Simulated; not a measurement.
# A two-dimensional sheet of W₂N of the M2X type: a line through a two-coordinate scan, part 2 of 2

How does the energy of a two-dimensional sheet of W₂N of the M2X type (3 atoms in the cell) vary with thickness: height of W1 above W2, all heights scaled alike, at lattice constant a of the sheet (both vectors scaled alike) = 2.709 Å?

DFT PBE+D3(BJ), scalar-relativistic, plane waves, PAW.

**8. Changing settings: hubbard.sites [{species: W, l: d, u_eff: 3.0}], hubbard.double_counting amf, n_extra_bands 2, dr2_threshold 1.0e-09, ecutwfc left out**

Input file input.yaml:

```yaml
crystal:
  lattice:
    - [2.709, 0.0, 0.0]
    - [-1.3545, 2.3460628189, 0.0]
    - [0.0, 0.0, 30.0]
  atoms:
    - { symbol: W, position: [0.3333333333, 0.6666666667, 0.5512] }
    - { symbol: W, position: [0.6666666667, 0.3333333333, 0.4488] }
    - { symbol: "N", position: [0.0, 0.0, 0.5] }
  periodic: [true, true, false]
kpoints:
  mp_grid: { grid: [18, 18, 1] }
hamiltonian:
  xc: pbe
  pseudopotentials: { kind: paw, paw: { folder: soft_1 } }
  dispersion: d3bj
  hubbard: { sites: [{ species: W, l: d, u_eff: 3.0 }], double_counting: amf }
scf:
  occupations: { method: gaussian, width: 0.1 }
  n_extra_bands: 2
  convergence: { dr2_threshold: 1.0e-09 }
output:
  forces: true
  eigenvalues: true
  stress: true
```

On the command line:

```bash
$ dft run input.yaml --threads 1 --pin off --max-ram 3072MiB --backend cpu --events-out ev --progress --plain --runs-dir out
```

What it wrote, shortened:

```text
Warning: output.stress: scf.convergence.dr2_threshold = 1e-9 eV is looser than the 3e-10 eV advised for a printed stress (1e-10 eV for each atom of the cell: 3). What an SCF threshold leaves in a stress goes as its square root, and in the free energy as the threshold itself, and one [...]
Warning: RAYON_NUM_THREADS=1 ignored (pool sized by the plan → 1); use --threads N
W: projections on atomic orbitals take those of the free atom [Kr 4d10 4f14] 5s2 5p6 5d4 6s2, of charge +0.00 (hamiltonian.pseudopotentials.projection_atoms); the dataset's partial waves leave at most 6.5e-5 of an orbital's norm unspanned inside its sphere
N: projections on atomic orbitals take those of the free atom [He] 2s2 2p3, of charge +0.00 (hamiltonian.pseudopotentials.projection_atoms); the dataset's partial waves leave at most 9.7e-9 of an orbital's norm unspanned inside its sphere
scf.n_extra_bands = 2 over 17 filled bands (N_el = 33.0): the run solves 19 bands
[...]
Pseudopotentials: kind: paw
[...]
SCF converged after 10 iterations
Free energy (F): -21153.958963 eV
[...]
E sigma→0 (E₀):  -21153.954921 eV
Entropy (-TS):   -0.008085 eV (-2.695 meV/atom)
Fermi energy:    -5.270497 eV
[...]
DFT+U double counting: amf (around mean field; hamiltonian.hubbard.double_counting)
--- Forces (eV/Å), atoms counted from 1 ---
  atom   1  W     -0.00000000    -0.00000000    -0.73266390
  atom   2  W      0.00000000     0.00000000     0.73266390
  atom   3  N      0.00000000     0.00000000     0.00000000
[...]
--- 2D stress c σ (N/m, compression-positive) ---
        6.210503      -0.000000       0.000000
        0.000000       6.210503       0.000000
        0.000000       0.000000       0.000000
  P = ½ c Tr σ = 6.2105 N/m
--- Band table (eV; the first three rows and the last of 37) ---
  k-point 0: bands = ["-79.7411", "-79.7349", "-44.3855", "-44.2228", "-43.1361", "-43.1361", "-43.1329", "-43.1329", "-22.8605", "-14.4266", "-11.0509", "-8.9446", "-8.9446", "-7.0373", "-6.6087", "-6.5026", "-6.3775", "-6.3775", "-4.7102"]
[...]
  the weakly bound empty levels are not read free of the cell's end (hubbard_term)
Occupation matrices written to <dir>
```

Wall time 12 s (1 thread of Arm Neoverse V2, shared host); peak memory 0.53 GiB.

```tsv
run	ending	energy change	gap (eV)	force (eV/Å)	cycles	time
step 7	converged	0	0.00	0.77	8	8 s
variant	converged	-40.1 meV/atom (Hubbard term changed: no physical gain or loss)	0.00	0.73	10	12 s
```

Changing the Hubbard U, double counting of the Hubbard term, band count and convergence setting moves the energy by -40.1 meV/atom, and the largest force goes from 0.77 to 0.73 eV/Å. The U term adds an energy of its own, so the shift says nothing about which run is better. Cost: 10 SCF cycles against 8, 12 s against 8 s.

**9. The run at (2.709 Å, 3.148 Å)**

Input file input.yaml:

```yaml
crystal:
  lattice:
    - [2.709, 0.0, 0.0]
    - [-1.3545, 2.3460628189, 0.0]
    - [0.0, 0.0, 30.0]
  atoms:
    - { symbol: W, position: [0.3333333333, 0.6666666667, 0.5524666667] }
    - { symbol: W, position: [0.6666666667, 0.3333333333, 0.4475333333] }
    - { symbol: "N", position: [0.0, 0.0, 0.5] }
  periodic: [true, true, false]
basis:
  ecutwfc: 420
kpoints:
  mp_grid: { grid: [18, 18, 1] }
hamiltonian:
  xc: pbe
  pseudopotentials: { kind: paw, paw: { folder: soft_1 } }
  dispersion: d3bj
scf:
  occupations: { method: gaussian, width: 0.1 }
output:
  forces: true
  stress: true
  eigenvalues: true
```

On the command line:

```bash
$ dft run input.yaml --threads 1 --pin off --max-ram 3072MiB --backend cpu --events-out ev --progress --plain --runs-dir out
```

What it wrote, shortened:

```text
Warning: RAYON_NUM_THREADS=1 ignored (pool sized by the plan → 1); use --threads N
[...]
Pseudopotentials: kind: paw
Pseudopotential: W, paw, valence charge 14, recommended cutoff 420 eV (normal), <dir>
Pseudopotential: N, paw, valence charge 5, recommended cutoff 420 eV (normal), <dir>
Functional definition: PBE
[...]
Crystal: 3 atoms, lattice volume = 190.665 Å³
Basis set: ecut = 420 eV, 3755 PW (Γ), exchange–correlation on 40×40×432 points (8 copies of the dense FFT grid, shifted against one another)
Bands: 21, of which v1, the nominal top of the filled ones, is band 17 counted from 1 (16 counted from 0)
Symmetry: 12 space group operations
Space group: P-3m1 (ITA 164), of the structure as read, at distance tolerance 5.8e-5 Å
k-points: 37 of 324
[...]
SCF iter   1: F=—  HF=-21155.498597 eV  |F-HF|=—  |Δ(HF+E_count)|=         —  Δρ=5.42e-2  dr2=7.82e0  ethr=3.10e-3  ⟨swp⟩=12.7  Hψ=6738  notcnv=0
[...]
SCF iter   9: F=-21153.755989 eV  HF=-21153.755989 eV  |F-HF|=1.83e-8  |Δ(HF+E_count)|=   3.45e-7  Δρ=1.10e-6  dr2=3.66e-9  ethr=3.03e-10  ⟨swp⟩=15.9  Hψ=5485  notcnv=0
[...]
SCF converged after 9 iterations
Free energy (F): -21153.755989 eV
[...]
E sigma→0 (E₀):  -21153.750916 eV
Entropy (-TS):   -0.010148 eV (-3.383 meV/atom)
Fermi energy:    -5.387672 eV
[...]
--- Forces (eV/Å), atoms counted from 1 ---
  atom   1  W     -0.00000000    -0.00000000    -1.39497024
  atom   2  W      0.00000000     0.00000000     1.39497024
  atom   3  N     -0.00000000     0.00000000     0.00000000
[...]
--- 2D stress c σ (N/m, compression-positive) ---
        4.185467       0.000000       0.000000
       -0.000000       4.185467       0.000000
        0.000000       0.000000       0.000000
  P = ½ c Tr σ = 4.1855 N/m
--- Band table (eV; the first three rows and the last of 37) ---
  k-point 0: bands = ["-79.8081", "-79.8046", "-44.3517", "-44.2195", "-43.2306", "-43.2306", "-43.2283", "-43.2283", "-22.7154", "-14.4239", "-11.3060", "-8.6344", "-8.6344", "-7.3865", "-6.6479", "-6.5280", "-6.2120", "-6.2120", "-4.6517", "-4.6517", "-2.8880"]
[...]
```

It took 7.9 s on 1 thread of Arm Neoverse V2, shared host; peak memory 0.45 GiB.

From the log: work function 5.39 eV.

**10. Results**

This closing draws on all 2 parts.

```
thickness: height of W1 above W2, all heights scaled alike (Å)  step  energy (meV/atom)  slope (meV/atom per Å)  work function of the top face (eV)
                                                         2.693     3                133                    −914                               5.217
                                                         2.769     4                 73                    −666                               5.294
                                                         2.845     5                 31                    −439                               5.332
                                                         2.920     –                  7                    −206                               5.345
                                                         2.996     6                  0                      30                               5.361
                                                         3.072     7                 11                     256                               5.374
                                                         3.148     9                 38                     465                               5.388
```

Energies count from the lowest point of the line. Rows without a step come from runs not printed here or follow by symmetry. Slopes come from the forces (and the stress, where the cell changes), not from differences of energies.

```tsv
run	outcome
step 8, run with hubbard.sites [{species: W, l: d, u_eff: 3.0}], hubbard.double_counting amf, n_extra_bands 2, dr2_threshold 1.0e-09, ecutwfc left out (against step 7)	-40.1 meV/atom; the largest force goes from 0.77 to 0.73 eV/Å
```

**Reading.** Of the points computed the energy is lowest at 2.996 Å. Energies and slopes round the minimum, fitted together, put the minimum at 2.9861 Å, with a curvature of about 3100 meV/atom per Å². The highest point computed, at 2.693 Å, lies 133 meV/atom above the lowest. This is one cut through a surface in two coordinates; the map's lowest point lies off it. The runs treat W without spin-orbit coupling. Spin polarisation is off in the runs that give these values; a magnetic solution could lie lower.
